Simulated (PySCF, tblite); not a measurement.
# C6H9FOSi: geometry, infrared bands and NMR shifts

Aim: predict the infrared bands and NMR shifts of C6H9FOSi (`C=CC1=C(F)[Si@H](OC)C1`).

Computed with tblite 0.8.0 and PySCF 2.14.0, with density-fitted response routines of our own, on a single molecule in the gas phase. Atoms are numbered from 0 throughout.

**1. The molecule as given**

18 atoms, charge 0, multiplicity 1; geometry from: force field or distance geometry start.

Bonds of the start (Å): C0–C1 1.32, C1–C2 1.50, C2–C3 1.31, C3–F4 1.36, C3–Si5 1.81, Si5–O6 1.71, O6–C7 1.42, Si5–C8 1.81, C8–C2 1.49, C0–H9 1.08, C0–H10 1.09, C1–H11 1.07, Si5–H12 1.47, C7–H13 1.11, C7–H14 1.10, C7–H15 1.11, C8–H16 1.10, C8–H17 1.12.

**2. Relaxing the molecule with GFN2-xTB**

Job settings and geometry (Å):

```
{"job": {"kind": "relax", "xc": "GFN2-xTB", "basis": "xTB"}, "charge": 0, "multiplicity": 1}
C     -2.428300     1.337400    -2.232000
C     -2.089100     1.515900    -0.964800
C     -1.028200     0.661200    -0.332700
C     -0.540300     0.667900     0.880800
F     -0.823000     1.421000     1.977300
Si     0.615500    -0.698900     0.594600
O      2.280200    -0.320500     0.481100
C      2.922400    -1.268500     1.317700
C     -0.253500    -0.439300    -0.975500
H     -1.958600     0.567600    -2.833000
H     -3.204900     1.967400    -2.661400
H     -2.603900     2.283900    -0.421300
H      0.332900    -1.908700     1.380100
H      3.025400    -0.848700     2.338700
H      3.941300    -1.481700     0.965500
H      2.308600    -2.191100     1.427800
H     -0.882900    -1.253000    -1.367800
H      0.377600    -0.005800    -1.796800
```

Started as:

```
$ OMP_NUM_THREADS=1 python probes_run.py task.json out
```

This one command runs all jobs of the session in turn.

Standard output:

```text
step      E/eV     max force
  0    -758.77086    3.740
  1    -759.12358    2.196
  2    -759.24095    0.956
  3    -759.32306    0.882
  4    -759.40684    0.902
  5    -759.47317    0.902
  6    -759.52655    0.677
  7    -759.56559    0.524
  8    -759.60565    0.549
  9    -759.63687    0.478
 10    -759.65944    0.397
 11    -759.67424    0.271
 12    -759.68525    0.304
 13    -759.69542    0.263
 14    -759.70243    0.166
 15    -759.70730    0.172
 16    -759.71116    0.146
 17    -759.71457    0.133
 18    -759.71813    0.124
 19    -759.72158    0.134
 20    -759.72445    0.108
 21    -759.72675    0.101
 22    -759.72861    0.089
 23    -759.73016    0.081
 24    -759.73152    0.101
 25    -759.73283    0.114
 26    -759.73416    0.094
 27    -759.73534    0.080
 28    -759.73621    0.074
 29    -759.73688    0.054
 30    -759.73758    0.062
 31    -759.73837    0.068
 32    -759.73909    0.050
 33    -759.73965    0.054
 34    -759.74016    0.049
 35    -759.74070    0.061
 36    -759.74121    0.055
 37    -759.74159    0.050
 38    -759.74190    0.050
 39    -759.74230    0.055
 40    -759.74289    0.060
 41    -759.74351    0.047
 42    -759.74397    0.056
 43    -759.74437    0.057
 44    -759.74490    0.059
 45    -759.74577    0.083
 46    -759.74712    0.098
 47    -759.74877    0.110
 48    -759.75048    0.100
 49    -759.75206    0.092
 50    -759.75337    0.074
 51    -759.75425    0.068
 52    -759.75465    0.130
 53    -759.75550    0.062
 54    -759.75625    0.052
 55    -759.75700    0.080
 56    -759.75756    0.074
 57    -759.75806    0.054
 58    -759.75862    0.053
 59    -759.75939    0.058
 60    -759.76029    0.055
 61    -759.76112    0.068
 62    -759.76188    0.075
 63    -759.76249    0.077
 64    -759.76329    0.074
 65    -759.76391    0.055
 66    -759.76452    0.043
 67    -759.76477    0.045
 68    -759.76519    0.049
 69    -759.76554    0.050
 70    -759.76596    0.045
 71    -759.76634    0.040
 72    -759.76672    0.034
 73    -759.76697    0.036
 74    -759.76715    0.035
 75    -759.76729    0.028
 76    -759.76740    0.027
 77    -759.76747    0.019
 78    -759.76751    0.014
 79    -759.76754    0.014
 80    -759.76756    0.014
 81    -759.76759    0.011
 82    -759.76761    0.010
 83    -759.76763    0.010
 84    -759.76767    0.016
 85    -759.76772    0.020
 86    -759.76779    0.021
 87    -759.76784    0.017
 88    -759.76789    0.014
 89    -759.76795    0.018
 90    -759.76804    0.024
 91    -759.76815    0.025
 92    -759.76825    0.026
 93    -759.76832    0.023
 94    -759.76837    0.021
 95    -759.76843    0.020
 96    -759.76850    0.024
 97    -759.76855    0.021
 98    -759.76858    0.014
 99    -759.76860    0.010
```

Along the way: (not every step is listed)

```tsv
step	energy from step 0 (eV)	largest force (eV/Å)
0	0.0000	3.7396
1	-0.3527	2.1956
2	-0.4701	0.9563
3	-0.5522	0.8818
4	-0.6360	0.9019
5	-0.7023	0.9016
6	-0.7557	0.6773
7	-0.7947	0.5235
8	-0.8348	0.5493
16	-0.9403	0.1457
24	-0.9607	0.1013
32	-0.9682	0.0504
40	-0.9720	0.0597
48	-0.9796	0.1004
56	-0.9867	0.0738
64	-0.9924	0.0737
72	-0.9959	0.0335
80	-0.9967	0.0144
88	-0.9970	0.0142
94	-0.9975	0.0210
95	-0.9976	0.0196
96	-0.9976	0.0236
97	-0.9977	0.0215
98	-0.9977	0.0139
99	-0.9977	0.0099
```

Distances of close pairs at the start and the end, largest changes first:

```tsv
bond	before (Å)	after (Å)	change (Å)
Si5–C8	1.813	1.913	+0.100
Si5–O6	1.711	1.614	-0.097
C3–Si5	1.813	1.893	+0.080
C1–C2	1.502	1.436	-0.065
C2–C3	1.308	1.348	+0.040
C8–H17	1.123	1.087	-0.036
C2–C8	1.491	1.516	+0.024
C7–H15	1.114	1.092	-0.022
```

The next job starts from the end point, and lists it.

**3. Infrared spectrum with GFN2-xTB**

Job settings and geometry (Å):

```
{"job": {"kind": "ir", "xc": "GFN2-xTB", "basis": "xTB"}, "charge": 0, "multiplicity": 1}
C     -2.406264     1.518628    -2.209387
C     -1.975498     1.554645    -0.950719
C     -1.046097     0.615946    -0.386336
C     -0.550748     0.535973     0.864820
F     -0.849142     1.366501     1.893813
Si     0.465107    -1.031871     0.560414
O      2.073561    -0.953817     0.448118
C      3.047011    -1.134572     1.437933
C     -0.377076    -0.549160    -1.088331
H     -2.072797     0.761879    -2.899140
H     -3.105526     2.242877    -2.590264
H     -2.325107     2.325158    -0.274485
H      0.007881    -2.213691     1.286569
H      2.992267    -0.337527     2.181770
H      4.023381    -1.111076     0.953964
H      2.913936    -2.094504     1.940739
H     -1.095042    -1.259204    -1.491057
H      0.271395    -0.229868    -1.900147
```

Standard output:

```text
mode    cm-1     km/mol
  1      51.9      0.87
  2      73.1      2.90
  3      83.9      0.64
  4     120.8      0.45
  5     142.1      3.77
  6     159.0      3.55
  7     202.5      7.95
  8     247.4     11.58
  9     290.1      7.17
 10     307.0      7.01
 11     418.0      4.25
 12     457.2     19.50
 13     486.0     22.77
 14     564.6     95.74
 15     656.3     35.53
 16     669.0     16.45
 17     684.8    126.98
 18     729.2     28.44
 19     773.0     46.64
 20     828.5    149.67
 21     881.4     13.66
 22     894.0     36.11
 23    1005.1      4.22
 24    1006.4     12.43
 25    1061.9      1.91
 26    1125.5      3.75
 27    1126.6     84.78
 28    1136.7     79.28
 29    1155.7    119.29
 30    1175.5    288.93
 31    1282.7      5.69
 32    1300.5     18.63
 33    1404.8      1.46
 34    1411.7      1.46
 35    1465.5      0.30
 36    1475.6      6.55
 37    1480.7      3.42
 38    1621.3     45.38
 39    1652.4      2.74
 40    2276.7    326.73
 41    2962.2     31.91
 42    2972.9     36.62
 43    2999.2     20.17
 44    3002.7     44.74
 45    3018.3     24.07
 46    3053.1     26.96
 47    3107.4     13.87
 48    3133.7     47.64
```

The strongest bands and the atoms that carry them (share of the mass-weighted mode):

```tsv
cm⁻¹	km/mol	atoms
565	95.7	H12 78 %, Si5 10 %
685	127.0	H12 64 %, C8 10 %
828	149.7	Si5 34 %, C8 14 %, H16 13 %, C7 12 %
1127	84.8	C7 22 %, O6 22 %, H14 15 %, C3 14 %
1137	79.3	C3 23 %, H14 19 %, H15 11 %
1156	119.3	O6 27 %, H16 19 %, C7 15 %, H17 11 %
1176	288.9	C3 19 %, O6 14 %, H16 13 %, H17 11 %
2277	326.7	H12 97 %
```

**4. Chemical shifts: PBE0/pcSseg-1**

Same as in step 3 but for these lines:

```diff
@@ -1,2 +1,2 @@
-{"job": {"kind": "ir", "xc": "GFN2-xTB", "basis": "xTB"}, "charge": 0, "multiplicity": 1}
+{"job": {"kind": "nmr", "xc": "PBE0", "basis": "pcSseg-1"}, "charge": 0, "multiplicity": 1}
 C     -2.406264     1.518628    -2.209387
```

Method: GIAO PBE0/pcSseg-1 NMR shielding, non-relativistic, gas phase.

Standard output:

```text
coarse grid: 15896 points
cycle   1  E = -697.7629120606  dE =  1.316e+00  |g| = 7.815e-01  |ddm| = 3.955e+00
cycle   2  E = -697.6103407985  dE =  1.526e-01  |g| = 1.195e+00  |ddm| = 1.635e+00
cycle   3  E = -697.8737529340  dE = -2.634e-01  |g| = 1.438e-01  |ddm| = 1.128e+00
cycle   4  E = -697.8779101579  dE = -4.157e-03  |g| = 5.316e-02  |ddm| = 1.933e-01
cycle   5  E = -697.8784775464  dE = -5.674e-04  |g| = 1.940e-02  |ddm| = 6.562e-02
cycle   6  E = -697.8785612621  dE = -8.372e-05  |g| = 6.718e-03  |ddm| = 2.397e-02
cycle   7  E = -697.8785729955  dE = -1.173e-05  |g| = 1.291e-03  |ddm| = 7.435e-03
cycle   8  E = -697.8785733663  dE = -3.707e-07  |g| = 3.183e-04  |ddm| = 1.350e-03
final grid: 150336 points
cycle   9  E = -697.9488628604  dE = -3.214e-05  |g| = 1.109e-02  |ddm| = 2.978e-02
cycle  10  E = -697.9488383036  dE =  2.456e-05  |g| = 1.607e-02  |ddm| = 2.083e-02
cycle  11  E = -697.9488880355  dE = -4.973e-05  |g| = 1.893e-03  |ddm| = 1.321e-02
cycle  12  E = -697.9488887682  dE = -7.327e-07  |g| = 2.357e-04  |ddm| = 1.765e-03
cycle  13  E = -697.9488887752  dE = -6.970e-09  |g| = 1.558e-04  |ddm| = 3.102e-04
cycle  14  E = -697.9488887810  dE = -5.760e-09  |g| = 3.570e-05  |ddm| = 1.679e-04
cycle  15  E = -697.9488887813  dE = -2.822e-10  |g| = 9.020e-06  |ddm| = 4.857e-05
converged SCF energy = -697.9488887813

GIAO shielding tensors (ppm)
atom      isotropic    diamagn.    paramagn.     s11        s22        s33       span
  0 C       62.533     255.312    -192.780    -43.310     60.708    170.200    213.510
  1 C       51.811     249.173    -197.362    -66.081     51.021    170.492    236.573
  2 C       44.343     267.964    -223.621    -70.611     73.725    129.916    200.527
  3 C       11.921     257.295    -245.374    -57.705     33.242     60.227    117.932
  4 F      262.006     476.997    -214.991    141.285    268.267    376.466    235.180
  5 Si     365.230     881.689    -516.459    332.734    351.915    411.041     78.308
  6 O      310.279     399.451     -89.172    241.936    339.700    349.201    107.265
  7 C      132.601     239.677    -107.077    105.904    106.666    185.232     79.329
  8 C      172.760     255.793     -83.033    161.361    171.044    185.877     24.517
  9 H       26.172      32.959      -6.786     23.037     24.708     30.771      7.734
 10 H       26.078      27.061      -0.983     24.263     24.975     28.996      4.733
 11 H       24.541      30.496      -5.955     22.197     23.009     28.416      6.219
 12 H       26.214      30.154      -3.940     22.917     24.712     31.013      8.096
 13 H       27.714      27.972      -0.259     23.166     25.935     34.041     10.875
 14 H       27.571      26.455       1.116     23.257     25.316     34.140     10.883
 15 H       27.827      26.448       1.379     23.889     25.524     34.067     10.178
 16 H       30.353      33.161      -2.808     26.757     28.044     36.257      9.499
 17 H       30.281      34.077      -3.796     26.681     28.144     36.018      9.337
```

Run time: 42 s. Hardware: 1 thread of Arm Neoverse V1, shared host; peak memory 0.93 GiB.

The references, computed at this level on geometries of the same kind, shield at (ppm): ¹H TMS 31.72, ¹³C TMS 186.9, ²⁹Si TMS 349.2, ¹⁹F CFCl3 170.9, ¹⁷O H2O 336.1. Their shielding less the atom's gives the shift. The references are single molecules in the gas phase, so shifts against H2O, NH3 or PH3 are not on the usual liquid scales. Atoms listed in one row are averaged.

```tsv
atoms	environment	σ (ppm)	δ (ppm)	δ scaled to CDCl3
C3	fully substituted alkene carbon	11.9	175.0	168.9
C2	fully substituted alkene carbon	44.3	142.6	137.2
C1	alkene CH	51.8	135.1	130.0
C0	terminal =CH2 carbon	62.5	124.4	119.5
C7	methyl carbon bonded to O	132.6	54.3	51.1
C8	allylic sp3 CH2 bonded to Si	172.8	14.2	11.9
H11	hydrogen on an alkene CH	24.54	7.18	6.87
H10	hydrogen on a terminal =CH2 carbon	26.08	5.64	5.42
H9	hydrogen on a terminal =CH2 carbon	26.17	5.54	5.33
H12	hydrogen on a silicon bonded to 2 C, O, in a 4-membered ring	26.21	5.50	–
H13, H14, H15	hydrogen on a methyl carbon bonded to O	27.70	4.01	3.89
H17	hydrogen on an allylic sp3 CH2 bonded to Si	30.28	1.44	1.46
H16	hydrogen on an allylic sp3 CH2 bonded to Si	30.35	1.36	1.39
F4	vinylic fluorine	262.0	-91.1	–
Si5	silicon bonded to 2 C, O, H, in a 4-membered ring	365.2	-16.1	–
O6	oxygen bonded to C, Si	310.3	25.8	–
```

The scaled column applies a straight-line fit of computed shieldings to shifts measured in CDCl3, and one for carbons that bear F (root-mean-square error 0.16 ppm for H, 1.9 ppm for C).

The run also stored atomic charges by several schemes (e):

```tsv
atoms	Mulliken	IAO	Hirshfeld	ESP fit
C0	-0.12	-0.30	-0.09	-0.42
C1	-0.11	-0.15	-0.05	-0.14
C2	-0.32	-0.02	-0.02	0.25
C3	0.05	-0.03	-0.03	-0.17
F4	-0.28	-0.27	-0.11	-0.15
Si5	0.97	1.11	0.42	0.83
O6	-0.62	-0.62	-0.22	-0.36
C7	-0.01	-0.20	-0.03	-0.21
C8	-0.42	-0.55	-0.16	-0.83
```

Mayer bond orders: C0–C1 1.91, C1–C2 1.10, C2–C3 1.63, C3–F4 0.94, C3–Si5 0.87, Si5–O6 1.04, O6–C7 0.88, Si5–C8 0.89, C8–C2 1.01.

Ring of atoms C2, C3, Si5, C8: NICS(0) -8.0, NICS(1) -4.1, NICS(1)zz -0.7 ppm.

**5. Summary of results**

| quantity | value |
| --- | --- |
| strongest single infrared mode (GFN2-xTB) | 2277 cm⁻¹, 327 km/mol |
| zero-point energy (GFN2-xTB) | 83.1 kcal/mol |
| ¹³C shifts against TMS (PBE0/pcSseg-1) | 175.0, 142.6, 135.1, 124.4, 54.3, 14.2 ppm |
| ¹H shifts against TMS (PBE0/pcSseg-1, means over atoms taken as alike) | 7.18, 5.64, 5.54, 5.50, 4.01, 1.44, 1.36 ppm |
| ¹⁹F shifts against CFCl3 (PBE0/pcSseg-1) | -91.1 ppm |
| ²⁹Si shifts against TMS (PBE0/pcSseg-1) | -16.1 ppm |
| ¹⁷O shifts against H2O (PBE0/pcSseg-1) | 25.8 ppm |

In words: Relaxing lowered the energy by 0.998 eV in 99 steps; the bonded pair that moved most is Si5–C8, from 1.813 to 1.913 Å. All 48 modes are real, so the xTB geometry is a minimum. The strongest single mode, at 2277 cm⁻¹, moves mainly H12. Unscaled tight-binding wavenumbers are off by several per cent, some by more. Its intensities can rank the bands wrongly. The most deshielded hydrogen is H11 (hydrogen on an alkene CH), at 7.18 ppm: olefinic region.
